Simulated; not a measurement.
# VSn: one candidate of a structure search

Where does this trial cell of VSn go when cell and atoms are let free?

Method: DFT PBE, scalar-relativistic, plane waves, PAW.

1 further run of the same task is left out (it didn't finish). Runs told in other sessions of the task aren't counted.

**1. The starting structure**

Symmetry: F-43m, No. 216, cubic system. The conventional cell has a = 5.671 Å, b = 5.671 Å, c = 5.671 Å, α = 90.00°, β = 90.00°, γ = 90.00°. V (site symmetry -43m) has 4 Sn at 2.46 Å in its first shell of neighbours. Sn (site symmetry -43m) has 4 V at 2.46 Å in its first shell of neighbours.

Coordinates:

```
V Sn
1.0
     0.00000    2.83573    2.83573
     2.83573    0.00000    2.83573
     2.83573    2.83573    0.00000
V Sn
1 1
Direct
  0.75000 0.75000 0.75000
  0.00000 0.00000 0.00000
```

Recipe of the guess: species swapped into a database cell of HgTe (F-43m, No. 216), with Sn on the Hg sites and V on the Te sites. Its size is a rough estimate.

**2. A first look at the guess**

Input file input.yaml:

```yaml
crystal:
  lattice:
    - [0.0, 2.83573247, 2.83573247]
    - [2.83573247, 0.0, 2.83573247]
    - [2.83573247, 2.83573247, 0.0]
  atoms:
    - { symbol: V, position: [0.75, 0.75, 0.75], spin: 2.0 }
    - { symbol: Sn, position: [0.0, 0.0, 0.0] }
basis:
  ecutwfc: 420
kpoints:
  mp_grid: { grid: [6, 6, 6] }
hamiltonian:
  xc: pbe
scf:
  occupations: { method: gaussian, width: 0.1 }
  lower_state_search: "off"
output:
  forces: true
  stress: true
  eigenvalues: true
  populations: true
magnetization:
  spin_polarized: true
```

Command:

```console
$ dft run input.yaml --threads 1 --pin off --max-ram 2560MiB --backend cpu --events-out ev --progress --plain --runs-dir out
```

Output, cut to the lines that bear on the results:

```text
[...]
SCF converged after 16 iterations
Magnetization: 0.9733 μB (13.9867 up, 13.0133 down)
Absolute magnetization: 1.1373 μB (∫|ρ↑−ρ↓|, with the PAW one-centre terms)
Spin contamination: 0.0252 ħ² per cell (⟨S²⟩ above its minimum at these occupations)
Per-site moments (μB) at R_I (Å): [(0.8864226805287987, 1.0130242474095124), (-0.030971371803616674, 1.0130242474095124)]
Free energy (F): -8933.411292 eV
[...]
E sigma→0 (E₀):  -8933.403006 eV
Entropy (-TS):   -0.016572 eV (-8.286 meV/atom)
Fermi energy:    10.452096 eV
[...]
--- Forces (eV/Å), atoms counted from 1 ---
  atom   1  V      0.00000000    -0.00000000     0.00000000
  atom   2  Sn     0.00000000    -0.00000000     0.00000000
[...]
--- Stress (GPa, compression-positive) ---
       19.559565       0.000000      -0.000000
        0.000000      19.559565       0.000000
       -0.000000       0.000000      19.559565
  P = ⅓ Tr σ = 19.5596 GPa (195.596 kbar)
--- Band table (eV; the first three rows and the last of 32) ---
  k-point 0 ↑: bands = ["-53.9682", "-27.8866", "-27.8866", "-27.8866", "-10.1383", "-10.1383", "-10.1383", "-10.0889", "-10.0889", "1.3383", "8.8883", "8.8883", "8.8883", "10.4238", "10.4238", "17.3375", "17.3730", "17.3730", "17.3730"]
[...]
--- Löwdin populations: 2 sites ---
  site symbol       q [e]    m [muB]
     0      V     12.4864     1.1361
     1     Sn     14.4279    -0.1829
  spilling = 0.003172 (of n_electrons = 27.000000)
```

Wall time 5.2 s (1 thread of Intel Xeon Platinum 8259CL at 2.50GHz (Skylake/Cascade Lake), shared host); peak memory 0.35 GiB.

By site:

```
atom  moment in the atom's sphere (μB)  Löwdin electrons
  V1                              0.89             12.49
 Sn2                             -0.03             14.43
```

Read-out: pressure 19.6 GPa, largest force 0.00 eV/Å, gap on this mesh none (metal). A cheap, loose relaxation comes first.

(Continued in part 2 of 3.)
